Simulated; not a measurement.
# Rh2Cl: a trial structure relaxed

Where does Rh2Cl go from the start given, fluorite type (Fm-3m, No. 225)?

Method: DFT PBE, scalar-relativistic, plane waves, PAW.

## 1. The starting structure

Symmetry: Fm-3m, No. 225, cubic system. Conventional cell: a = 5.867 Å, b = 5.867 Å, c = 5.867 Å, α = 90.00°, β = 90.00°, γ = 90.00°. Rh (site symmetry -43m) is surrounded by 4 Cl at 2.54 Å. Around Cl (site symmetry m-3m) lie 8 Rh at 2.54 Å.

Structure file:

```cif
data_structure
_symmetry_space_group_name_H-M 'P 1'
_symmetry_Int_Tables_number 1
_cell_length_a 4.1483
_cell_length_b 4.1483
_cell_length_c 4.1483
_cell_angle_alpha 60.000
_cell_angle_beta 60.000
_cell_angle_gamma 60.000
_cell_volume 50.48
loop_
_atom_site_label
_atom_site_type_symbol
_atom_site_fract_x
_atom_site_fract_y
_atom_site_fract_z
_atom_site_occupancy
Rh1 Rh 0.25000 0.25000 0.25000 1
Rh2 Rh 0.75000 0.75000 0.75000 1
Cl1 Cl 0.00000 0.00000 0.00000 1
```

This is candidate A: fluorite type (Fm-3m, No. 225).

## 2. Quick check of gap, pressure and forces (candidate A)

The input, input.yaml:

```yaml
crystal:
  lattice:
    - [0.0, 2.9332720633, 2.9332720633]
    - [2.9332720633, 0.0, 2.9332720633]
    - [2.9332720633, 2.9332720633, 0.0]
  atoms:
    - { symbol: Rh, position: [0.25, 0.25, 0.25], spin: 1.0 }
    - { symbol: Rh, position: [0.75, 0.75, 0.75], spin: 1.0 }
    - { symbol: Cl, position: [0.0, 0.0, 0.0] }
basis:
  ecutwfc: 420
kpoints:
  mp_grid: { grid: [6, 6, 6] }
hamiltonian:
  xc: pbe
scf:
  occupations: { method: gaussian, width: 0.1 }
  lower_state_search: "off"
output:
  forces: true
  stress: true
  eigenvalues: true
  populations: true
magnetization:
  spin_polarized: true
```

Started as:

```sh
$ dft run input.yaml --threads 1 --pin off --max-ram 2560MiB --backend cpu --events-out ev --progress --plain --runs-dir out
```

Output (excerpt; [...] marks lines left out):

```text
[...]
SCF converged after 19 iterations
Magnetization: -0.0001 μB (20.5000 up, 20.5000 down)
Absolute magnetization: 0.0001 μB (∫|ρ↑−ρ↓|, with the PAW one-centre terms)
Spin contamination: 0.0000 ħ² per cell (⟨S²⟩ above its minimum at these occupations)
Per-site moments (μB) at R_I (Å): [(-2.4813891387669323e-5, 1.0478688507494611), (-2.4813891387646826e-5, 1.0478688507494611), (-6.344975176659183e-6, 1.0478688507494611)]
Free energy (F): -13882.576239 eV
[...]
E sigma→0 (E₀):  -13882.563814 eV
Entropy (-TS):   -0.024850 eV (-8.283 meV/atom)
Fermi energy:    14.940768 eV
[...]
--- Forces (eV/Å), atoms counted from 1 ---
  atom   1  Rh     0.00000000     0.00000000    -0.00000000
  atom   2  Rh    -0.00000000    -0.00000000    -0.00000000
  atom   3  Cl    -0.00000000     0.00000000     0.00000000
[...]
--- Stress (GPa, compression-positive) ---
       -5.530899      -0.000000      -0.000000
       -0.000000      -5.530899      -0.000000
        0.000000      -0.000000      -5.530899
  P = ⅓ Tr σ = -5.5309 GPa (-55.309 kbar)
--- Band table (eV; the first three rows and the last of 32) ---
  k-point 0 ↑: bands = ["-63.1098", "-63.0730", "-31.1069", "-31.1069", "-31.1069", "-30.9762", "-30.9762", "-30.9762", "-3.6161", "7.2864", "7.2864", "7.2864", "11.0143", "11.0143", "12.7067", "14.2418", "14.2418", "14.2418", "15.0783", "15.0783", "15.0783", "15.4007", "15.4007", [...]
--- Löwdin populations: 3 sites ---
  site symbol       q [e]    m [muB]
     0     Rh     16.8825    -0.0000
     1     Rh     16.8825    -0.0000
     2     Cl      6.8999    -0.0000
  spilling = 0.008174 (of n_electrons = 41.000000)
```

Run time: 5 s. Hardware: 1 thread of Arm Neoverse V1, shared host; peak memory 0.3 GiB.

Per atom:

```csv
atom,Löwdin electrons
Rh1,16.88
Rh2,16.88
Cl3,6.90
```

The Löwdin counts miss 0.34 of the 41 electrons, which the atomic orbitals do not span, so they are no charges.

Read-out: pressure -5.5 GPa, largest force 0.00 eV/Å, gap on this mesh none (metal). Stress or forces are large, so a loose relaxation on a coarse mesh comes first.

## 3. A loose first relaxation (candidate A)

The input, input.yaml:

```yaml
crystal:
  lattice:
    - [0.0, 2.9332720633, 2.9332720633]
    - [2.9332720633, 0.0, 2.9332720633]
    - [2.9332720633, 2.9332720633, 0.0]
  atoms:
    - { symbol: Rh, position: [0.25, 0.25, 0.25] }
    - { symbol: Rh, position: [0.75, 0.75, 0.75] }
    - { symbol: Cl, position: [0.0, 0.0, 0.0] }
basis:
  ecutwfc: 420
kpoints:
  mp_grid: { grid: [6, 6, 6] }
hamiltonian:
  xc: pbe
scf:
  occupations: { method: gaussian, width: 0.1 }
  lower_state_search: "off"
output:
  forces: true
  stress: true
  eigenvalues: true
relax:
  adjacent_minimum: "off"
  f_tol: 0.04
  max_steps: 70
  cell: { stress_tol: 0.4 }
```

Started as:

```sh
$ dft run input.yaml --threads 1 --pin off --max-ram 2560MiB --backend cpu --events-out ev --progress --plain --runs-dir out
```

Output:

```text
Warning: RAYON_NUM_THREADS=1 ignored (pool sized by the plan → 1); use --threads N
Engine: dft, aarch64-unknown-linux-gnu
Pseudopotentials: kind: paw
Pseudopotential: Rh, paw, valence charge 17, recommended cutoff 420 eV (normal), Rh.paw
Pseudopotential: Cl, paw, valence charge 7, recommended cutoff 420 eV (normal), Cl.paw
Functional definition: PBE
  parameter kappa = 0.804
  parameter beta = 0.06672455060314922
  exchange = pbe_x(kappa = kappa, mu = beta*pi^2/3)
  correlation = pbe_c(beta = beta)
Crystal: 3 atoms, lattice volume = 50.476 Å³
Basis set: ecut = 420 eV, 965 PW (Γ), exchange–correlation on 60×60×60 points (8 copies of the dense FFT grid, shifted against one another)
Bands: 25, of which v1, the nominal top of the filled ones, is band 21 counted from 1 (20 counted from 0)
Symmetry: 48 space group operations
Space group: Fm-3m (ITA 225), of the structure as read, at distance tolerance 3.7e-5 Å
k-points: 16 of 216
Non-local potential: Rh, projectors of the file, l = 0: 3, l = 1: 2, l = 2: 2, l = 3: 1
Non-local potential: Cl, projectors of the file, l = 0: 2, l = 1: 2, l = 2: 2
PAW form: soft (Blöchl's): semilocal exchange-correlation on the pseudo side does not see the compensation charge
PAW one-centre angular grid: Rh, 590 points (default); XC on 64 Gauss nodes
PAW one-centre angular grid: Cl, 110 points (default); XC on 64 Gauss nodes
Initial density: superposition of atomic densities (neutral atoms: chi_scale 0, normalization atom), corrected by the library's trained network
Initial wavefunctions: pseudopotential atomic-orbital guess
Functional: x = pbe(κ = 0.804, μ = 0.2195149727645171), c = pbe(β = 0.06672455060314922)
SCF iter   1: F=—  HF=-13882.583894 eV  |F-HF|=—  |Δ(HF+E_count)|=         —  Δρ=1.30e-2  dr2=4.74e-2  ethr=1.77e-3  ⟨swp⟩=5.3  Hψ=1647  notcnv=0
preconditioner: auto → LDOS  [insulator: Δε(μ)=0.111 eV  Ē_g=7.296 eV  σ=0.100 eV  W_gap=0.54  n_scr=14 (ndim 8)  ℏωp=26.1 eV  f_vac=0.015  D(μ)=4.93/eV (n_scr^D=58)  ε∞_Penn≈13.8  β→1.0]
SCF iter   2: F=—  HF=-13882.578790 eV  |F-HF|=—  |Δ(HF+E_count)|=   5.10e-3  Δρ=3.60e-3  dr2=8.86e-3  ethr=1.16e-4  ⟨swp⟩=2.2  Hψ=676  notcnv=0
SCF iter   3: F=—  HF=-13882.577492 eV  |F-HF|=—  |Δ(HF+E_count)|=   1.30e-3  Δρ=3.17e-3  dr2=5.86e-3  ethr=2.16e-5  ⟨swp⟩=2.4  Hψ=698  notcnv=0
SCF iter   4: F=—  HF=-13882.576339 eV  |F-HF|=—  |Δ(HF+E_count)|=   1.15e-3  Δρ=7.57e-4  dr2=4.21e-4  ethr=1.43e-5  ⟨swp⟩=2.1  Hψ=545  notcnv=0
SCF iter   5: F=—  HF=-13882.576225 eV  |F-HF|=—  |Δ(HF+E_count)|=   1.14e-4  Δρ=4.96e-5  dr2=7.62e-7  ethr=1.03e-6  ⟨swp⟩=2.0  Hψ=542  notcnv=0
SCF iter   6: F=—  HF=-13882.576239 eV  |F-HF|=—  |Δ(HF+E_count)|=   1.38e-5  Δρ=5.35e-6  dr2=1.20e-8  ethr=2.44e-10  ⟨swp⟩=7.2  Hψ=1904  notcnv=0
SCF iter   7: F=-13882.576239 eV  HF=-13882.576239 eV  |F-HF|=1.24e-10  |Δ(HF+E_count)|=   4.01e-9  Δρ=5.94e-7  dr2=1.89e-10  ethr=2.93e-11  ⟨swp⟩=2.0  Hψ=1254  notcnv=0
SCF 1 converged in 7 iterations: F = -13882.576239 eV  dr2 = 1.89e-10
relax step   1: F+E_penalty+E_count = -13882.57623911 eV  Δ(F+E_penalty+E_count) = +0.000e0 eV  max|allowed force component| = 7.324e-18 eV/Å  Δτ_max = 0.0000 Å  P = -5.531 GPa  Ω = 50.476 Å³  (7 SCF iters, dr2 threshold 1.00e-7 eV, accepted)
Crystal: 3 atoms, lattice volume = 48.068 Å³
Basis set: ecut = 420 eV, 941 PW (Γ), exchange–correlation on 60×60×60 points (8 copies of the dense FFT grid, shifted against one another)
Initial density: handed on by an earlier stage of this run
Initial wavefunctions: those handed on with the density
iter 1 solved again at ethr=7.70e-6 eV; its pass at ethr=3.10e-3 eV (dr2=3.16e-3 eV) is discarded
SCF iter   1: F=—  HF=-13882.624974 eV  |F-HF|=—  |Δ(HF+E_count)|=         —  Δρ=2.54e-3  dr2=3.16e-3  ethr=7.70e-6  ⟨swp⟩=1.4  Hψ=1988  notcnv=0
preconditioner: auto → none  [insulator: Δε(μ)=0.151 eV  Ē_g=7.617 eV  σ=0.100 eV  W_gap=0.66  n_scr=14 (ndim 8)  ℏωp=26.8 eV  f_vac=0.007  D(μ)=4.22/eV (n_scr^D=58)  ε∞_Penn≈13.4]
SCF iter   2: F=—  HF=-13882.624196 eV  |F-HF|=—  |Δ(HF+E_count)|=   7.78e-4  Δρ=9.14e-4  dr2=2.87e-4  ethr=7.70e-6  ⟨swp⟩=2.3  Hψ=596  notcnv=0
SCF iter   3: F=—  HF=-13882.624192 eV  |F-HF|=—  |Δ(HF+E_count)|=   4.56e-6  Δρ=2.90e-4  dr2=1.65e-5  ethr=7.00e-7  ⟨swp⟩=2.2  Hψ=522  notcnv=0
SCF iter   4: F=—  HF=-13882.624197 eV  |F-HF|=—  |Δ(HF+E_count)|=   5.28e-6  Δρ=5.88e-5  dr2=5.95e-7  ethr=4.02e-8  ⟨swp⟩=2.8  Hψ=718  notcnv=0
iter 5 did not close the SCF: its close was put off for the readings that it lacked (scf_convergence_deferred on its scf_iter line)
SCF iter   5: F=-13882.624197 eV  HF=-13882.624197 eV  |F-HF|=1.78e-9  |Δ(HF+E_count)|=   3.71e-7  Δρ=3.96e-6  dr2=2.64e-9  ethr=1.45e-9  ⟨swp⟩=2.8  Hψ=602  notcnv=0
SCF iter   6: F=-13882.624197 eV  HF=-13882.624197 eV  |F-HF|=9.09e-12  |Δ(HF+E_count)|=   2.79e-9  Δρ=3.84e-7  dr2=2.89e-11  ethr=6.43e-12  ⟨swp⟩=1.3  Hψ=1204  notcnv=0
SCF 2 converged in 6 iterations: F = -13882.624197 eV  dr2 = 2.89e-11
relax step   2: F+E_penalty+E_count = -13882.62419723 eV  Δ(F+E_penalty+E_count) = -4.796e-2 eV  max|allowed force component| = 6.322e-17 eV/Å  Δτ_max = 0.0000 Å  P = -0.462 GPa  Ω = 48.068 Å³  energy of the carried Pulay correction = +8.109e-4 eV  (6 SCF iters, dr2 threshold 3.00e-7 eV, accepted)
Crystal: 3 atoms, lattice volume = 47.860 Å³
iter 1 solved again at ethr=4.01e-8 eV; its pass at ethr=3.10e-3 eV (dr2=1.64e-5 eV) is discarded
SCF iter   1: F=—  HF=-13882.624535 eV  |F-HF|=—  |Δ(HF+E_count)|=         —  Δρ=2.18e-4  dr2=2.10e-5  ethr=4.01e-8  ⟨swp⟩=2.9  Hψ=1936  notcnv=0
preconditioner: auto → none  [insulator: Δε(μ)=0.153 eV  Ē_g=7.650 eV  σ=0.100 eV  W_gap=0.66  n_scr=14 (ndim 8)  ℏωp=26.8 eV  f_vac=0.007  D(μ)=4.21/eV (n_scr^D=58)  ε∞_Penn≈13.3]
SCF iter   2: F=—  HF=-13882.624531 eV  |F-HF|=—  |Δ(HF+E_count)|=   3.93e-6  Δρ=7.94e-5  dr2=1.80e-6  ethr=4.01e-8  ⟨swp⟩=2.1  Hψ=605  notcnv=0
iter 3 did not close the SCF: its close was put off for the readings that it lacked (scf_convergence_deferred on its scf_iter line)
SCF iter   3: F=-13882.624531 eV  HF=-13882.624531 eV  |F-HF|=4.26e-8  |Δ(HF+E_count)|=   8.33e-8  Δρ=2.64e-5  dr2=1.28e-7  ethr=4.39e-9  ⟨swp⟩=2.2  Hψ=505  notcnv=0
iter 4 did not close the SCF: its close was put off for the readings that it lacked (scf_convergence_deferred on its scf_iter line)
SCF iter   4: F=-13882.624531 eV  HF=-13882.624531 eV  |F-HF|=2.34e-9  |Δ(HF+E_count)|=   5.29e-8  Δρ=4.50e-6  dr2=3.38e-9  ethr=3.12e-10  ⟨swp⟩=2.7  Hψ=715  notcnv=0
iter 5 did not close the SCF: its close was put off for the readings that it lacked (scf_convergence_deferred on its scf_iter line)
SCF iter   5: F=-13882.624531 eV  HF=-13882.624531 eV  |F-HF|=1.46e-11  |Δ(HF+E_count)|=   2.54e-9  Δρ=3.35e-7  dr2=1.95e-11  ethr=8.26e-12  ⟨swp⟩=2.6  Hψ=578  notcnv=0
SCF iter   6: F=-13882.624531 eV  HF=-13882.624531 eV  |F-HF|=3.64e-12  |Δ(HF+E_count)|=  2.36e-11  Δρ=3.10e-8  dr2=2.30e-13  ethr=1.00e-12  ⟨swp⟩=1.0  Hψ=864  notcnv=0
SCF 3 converged in 6 iterations: F = -13882.624531 eV  dr2 = 2.30e-13
relax step   3: F+E_penalty+E_count = -13882.62453081 eV  Δ(F+E_penalty+E_count) = -3.336e-4 eV  max|allowed force component| = 6.476e-17 eV/Å  Δτ_max = 0.0000 Å  P = +0.060 GPa  Ω = 47.860 Å³  energy of the carried Pulay correction = +8.828e-4 eV  (6 SCF iters, dr2 threshold 3.00e-7 eV, accepted)
Initial wavefunctions: pseudopotential atomic-orbital guess (no wavefunctions were taken with the density)
iter 1 solved again at ethr=1.04e-7 eV; its pass at ethr=3.10e-3 eV (dr2=4.28e-5 eV) is discarded
SCF iter   1: F=—  HF=-13882.623606 eV  |F-HF|=—  |Δ(HF+E_count)|=         —  Δρ=1.29e-4  dr2=1.36e-6  ethr=1.04e-7  ⟨swp⟩=3.0  Hψ=2699  notcnv=0
SCF iter   2: F=—  HF=-13882.623610 eV  |F-HF|=—  |Δ(HF+E_count)|=   3.89e-6  Δρ=5.74e-5  dr2=2.37e-7  ethr=3.33e-9  ⟨swp⟩=2.4  Hψ=743  notcnv=0
SCF iter   3: F=—  HF=-13882.623610 eV  |F-HF|=—  |Δ(HF+E_count)|=   2.19e-7  Δρ=1.21e-5  dr2=1.26e-8  ethr=5.78e-10  ⟨swp⟩=2.0  Hψ=681  notcnv=0
iter 4 did not close the SCF: its close was put off for the readings that it lacked (scf_convergence_deferred on its scf_iter line)
SCF iter   4: F=-13882.623610 eV  HF=-13882.623610 eV  |F-HF|=8.88e-10  |Δ(HF+E_count)|=   1.78e-8  Δρ=2.16e-6  dr2=4.67e-10  ethr=3.07e-11  ⟨swp⟩=2.0  Hψ=724  notcnv=0
iter 5 did not close the SCF: its close was put off for the readings that it lacked (scf_convergence_deferred on its scf_iter line)
SCF iter   5: F=-13882.623610 eV  HF=-13882.623610 eV  |F-HF|=1.82e-12  |Δ(HF+E_count)|=  9.82e-10  Δρ=1.30e-7  dr2=3.79e-12  ethr=1.14e-12  ⟨swp⟩=2.2  Hψ=624  notcnv=0
SCF iter   6: F=-13882.623610 eV  HF=-13882.623610 eV  |F-HF|=3.64e-12  |Δ(HF+E_count)|=    0.00e0  Δρ=2.05e-8  dr2=5.29e-14  ethr=1.00e-12  ⟨swp⟩=1.8  Hψ=934  notcnv=0
SCF 4 converged in 6 iterations: F = -13882.623610 eV  dr2 = 5.29e-14
relax step   4: F+E_penalty+E_count = -13882.62361009 eV  Δ(F+E_penalty+E_count) = +9.207e-4 eV  max|allowed force component| = 4.626e-17 eV/Å  Δτ_max = 0.0000 Å  P = +0.071 GPa  Ω = 47.860 Å³  stress off target by 7.11e-2 GPa  SCF on the basis re-selected at this cell (its energy is not comparable with the rows above)  (6 SCF iters)
basis re-selected at this cell: Δ(F+E_penalty+E_count) = +9.207e-4 eV, ΔP = +0.011 GPa vs the last step (what re-selecting the basis moved, of the pressure what is left beyond the Pulay correction that the steps carried, after the strain that the cell walked since its last selection, with what the two solves' SCF thresholds leave and, on support functions, any second-order correction that the steps lacked; it is no measure of the basis error at this ecutwfc). This SCF's stress stands 7.11e-2 GPa from its target on what of the cell is left free (relax.cell.stress_tol is 4.00e-1 GPa) and its largest allowed force component is 4.63e-17 eV/Å (relax.f_tol is 4.00e-2 eV/Å): within both
SCF converged after 6 iterations
Free energy (F): -13882.623610 eV
Harris-Foulkes:  -13882.623610 eV  (|F-HF|=3.64e-12)
Internal energy: -13882.602545 eV  (E = F + TS)
E sigma→0 (E₀):  -13882.613078 eV
Entropy (-TS):   -0.021065 eV (-7.022 meV/atom)
Fermi energy:    16.102101 eV
--- Per-component energies (eV) ---
  E_band       = -325.542920
  E_kinetic    = 1315.140419
  E_local      = -4242.419804  (includes V_loc(G=0)·N_el)
  E_nonlocal   = 747.840658
  E_hartree    = 1538.763365
  E_xc         = -549.188590
  E_vxc        = -676.986882  (∫ρ·V_xc dr)
  E_paw        = -7837.858570  (= ΣΔE_a)
  E_vpaw       = -546.645907  (= ΣTr[D̂ρ^β])
  E_aug_tail   = 0.001861  (compensation charges beyond the density's cutoff)
  E_ewald      = -4854.881885
  E_smearing   = -0.021065  (= −TS)
  E_closure    = 0.000000  (closes the sum)
  Σ components = -13882.623610   (vs F -13882.623610, Δ=0.00e0)
--- Forces (eV/Å), atoms counted from 1 ---
  atom   1  Rh     0.00000000     0.00000000     0.00000000
  atom   2  Rh    -0.00000000    -0.00000000    -0.00000000
  atom   3  Cl    -0.00000000    -0.00000000    -0.00000000
  max |Σ_I F_I| component: 1.85e-17 eV/Å
--- Stress (GPa, compression-positive) ---
        0.071145       0.000000       0.000000
        0.000000       0.071145       0.000000
        0.000000       0.000000       0.071145
  P = ⅓ Tr σ = 0.0711 GPa (0.711 kbar)
--- Band table (eV; the first three rows and the last of 16) ---
  k-point 0: bands = ["-62.1120", "-62.0646", "-30.1252", "-30.1252", "-30.1252", "-29.9667", "-29.9667", "-29.9667", "-2.8324", "7.9937", "7.9937", "7.9937", "11.7947", "11.7947", "13.8088", "15.3005", "15.3005", "15.3005", "16.2768", "16.2768", "16.2768", "16.5800", "16.5800", "21.0696", "21.0696"]
  k-point 1: bands = ["-62.1087", "-62.0677", "-30.1163", "-30.1150", "-30.1150", "-29.9795", "-29.9778", "-29.9778", "-2.7613", "7.8862", "8.0916", "8.0916", "12.0114", "12.0114", "14.5035", "14.5875", "14.9144", "14.9144", "15.9859", "15.9859", "16.4499", "16.4545", "16.4545", "20.2404", "21.8264"]
  k-point 2: bands = ["-62.1000", "-62.0763", "-30.0912", "-30.0869", "-30.0869", "-30.0125", "-30.0077", "-30.0077", "-2.6188", "7.8009", "8.3033", "8.3033", "12.6367", "12.6367", "13.7532", "14.2350", "14.2350", "14.9042", "14.9042", "15.2312", "16.3820", "16.6649", "16.6649", "19.9483", "22.8240"]
  k-point 15: bands = ["-62.0919", "-62.0841", "-30.1684", "-30.1546", "-30.0990", "-29.9992", "-29.9446", "-29.9360", "-2.4641", "7.6842", "8.4104", "8.7990", "12.5024", "12.6128", "12.6488", "13.9908", "14.4030", "14.4801", "14.4860", "15.2240", "15.9094", "16.2752", "20.0579", "21.5403", "21.9365"]
--- Relaxed structure (3 steps of the walk, 3 accepted, 1 SCFs on fresh bases) ---
  F+E_penalty+E_count = -13882.62361009 eV   max|allowed force component| = 4.626e-17 eV/Å   (the final SCF, on the basis selected at the relaxed cell)
  cell:  # Å, volume = 47.8605 Å³
    - [-1.1464587074015077e-33, 2.881701393602023, 2.881701393602023]
    - [2.881701393602023, -2.1145793936516696e-33, 2.881701393602023]
    - [2.881701393602023, 2.881701393602023, -8.662132455922504e-34]
  atoms:
    - { symbol: Rh, position: [0.25, 0.25, 0.25] }
    - { symbol: Rh, position: [0.75, 0.75, 0.75] }
    - { symbol: Cl, position: [-2.119807897193233e-34, 1.3090026382697337e-34, 2.4070619713078163e-34] }
```

Run time: 5.2 s. Hardware: 1 thread of Arm Neoverse V1, shared host; peak memory 0.31 GiB.

The steps of the relaxation:

| step | E - E(step 1) (eV/cell) | largest force component (eV/Å) | pressure (GPa) | volume (Å³) |
| --- | --- | --- | --- | --- |
| 1 | 0.0000 | 0.0000 | -5.53 | 50.48 |
| 2 | -0.0480 | 0.0000 | -0.46 | 48.07 |
| 3 | -0.0483 | 0.0000 | 0.06 | 47.86 |
| 4 | -0.0474 | 0.0000 | 0.07 | 47.86 |

Step 1 is the start. Step 4 repeats the geometry before it on a plane-wave basis chosen anew for that cell, so its energy need not be comparable with the rows above.

Lengths and angles in the start's conventional setting:

|  | before | after | change |
| --- | --- | --- | --- |
| a (Å) | 5.867 | 5.763 | -1.8 % |
| b (Å) | 5.867 | 5.763 | -1.8 % |
| c (Å) | 5.867 | 5.763 | -1.8 % |
| volume (Å³/atom) | 16.83 | 15.95 | -5.2 % |
| shortest distance (Å) | 2.540 | 2.496 | -1.8 % |
| space group (0.01 Å) | Fm-3m | Fm-3m | same |

Forces and stress were held to the start's 48 operations: a distortion of lower symmetry was not tested.

## 4. Relaxing cell and atoms (candidate A)

The input, input.yaml:

```yaml
crystal:
  lattice:
    - [0.0, 2.8817013936, 2.8817013936]
    - [2.8817013936, 0.0, 2.8817013936]
    - [2.8817013936, 2.8817013936, 0.0]
  atoms:
    - { symbol: Rh, position: [0.25, 0.25, 0.25] }
    - { symbol: Rh, position: [0.75, 0.75, 0.75] }
    - { symbol: Cl, position: [0.0, 0.0, 0.0] }
basis:
  ecutwfc: 420
kpoints:
  mp_grid: { grid: [14, 14, 14] }
hamiltonian:
  xc: pbe
scf:
  occupations: { method: gaussian, width: 0.1 }
output:
  forces: true
  stress: true
  eigenvalues: true
relax:
  adjacent_minimum: "off"
  f_tol: 0.01
  max_steps: 80
  cell: { stress_tol: 0.05 }
```

Started as:

```sh
$ dft run input.yaml --threads 1 --pin off --max-ram 2560MiB --backend cpu --events-out ev --progress --plain --runs-dir out
```

Output (excerpt; [...] marks lines left out):

```text
Warning: RAYON_NUM_THREADS=1 ignored (pool sized by the plan → 1); use --threads N
[...]
[... 4 set-up lines as earlier in the session ...]
[...]
Crystal: 3 atoms, lattice volume = 47.860 Å³
Basis set: ecut = 420 eV, 941 PW (Γ), exchange–correlation on 60×60×60 points (8 copies of the dense FFT grid, shifted against one another)
Bands: 25, of which v1, the nominal top of the filled ones, is band 21 counted from 1 (20 counted from 0)
[... 1 set-up line as earlier in the session ...]
Space group: Fm-3m (ITA 225), of the structure as read, at distance tolerance 3.6e-5 Å
k-points: 104 of 2744
[...]
SCF iter   1: F=—  HF=-13882.627758 eV  |F-HF|=—  |Δ(HF+E_count)|=         —  Δρ=1.43e-2  dr2=4.50e-2  ethr=1.77e-3  ⟨swp⟩=5.6  Hψ=10925  notcnv=0
[...]
  atom   3  Cl    -0.00000000     0.00000000    -0.00000000
[...]
--- Stress (GPa, compression-positive) ---
        0.038993       0.000000       0.000000
        0.000000       0.038993       0.000000
        0.000000       0.000000       0.038993
  P = ⅓ Tr σ = 0.0390 GPa (0.390 kbar)
--- Band table (eV; the first three rows and the last of 104) ---
[... band rows left out ...]
[...]
--- Relaxed structure (2 steps of the walk, 2 accepted, 1 SCFs on fresh bases) ---
  F+E_penalty+E_count = -13882.62098626 eV   max|allowed force component| = 7.710e-17 eV/Å   (the final SCF, on the basis selected at the relaxed cell)
  cell:  # Å, volume = 47.9619 Å³
    - [2.547686016447795e-35, 2.8837367281846253, 2.8837367281846253]
    - [2.8837367281846253, -1.019074406579118e-34, 2.8837367281846253]
    - [2.8837367281846253, 2.8837367281846253, -5.09537203289559e-35]
  atoms:
    - { symbol: Rh, position: [0.24999999999999997, 0.24999999999999997, 0.24999999999999997] }
    - { symbol: Rh, position: [0.75, 0.75, 0.75] }
    - { symbol: Cl, position: [-9.166343267375184e-35, 5.639041554359925e-35, 9.212755132020121e-35] }
```

Wall time 19 s (1 thread of Arm Neoverse V1, shared host); peak memory 0.39 GiB.

The steps of the relaxation:

| step | E - E(step 1) (eV/cell) | largest force component (eV/Å) | pressure (GPa) | volume (Å³) |
| --- | --- | --- | --- | --- |
| 1 | 0.0000 | 0.0000 | 0.30 | 47.86 |
| 2 | -0.0001 | 0.0000 | 0.04 | 47.96 |
| 3 | -0.0001 | 0.0000 | 0.04 | 47.96 |

Step 1 is the start. Step 3 repeats the geometry before it on a plane-wave basis chosen anew for that cell, so its energy need not be comparable with the rows above.

Lengths and angles in the start's conventional setting:

|  | before | after | change |
| --- | --- | --- | --- |
| a (Å) | 5.763 | 5.767 | +0.1 % |
| b (Å) | 5.763 | 5.767 | +0.1 % |
| c (Å) | 5.763 | 5.767 | +0.1 % |
| volume (Å³/atom) | 15.95 | 15.99 | +0.2 % |
| shortest distance (Å) | 2.496 | 2.497 | +0.1 % |
| space group (0.01 Å) | Fm-3m | Fm-3m | same |

The run keeps the 48 symmetry operations of the start, so it could not have lowered the symmetry.

(Continued in part 2 of 2.)
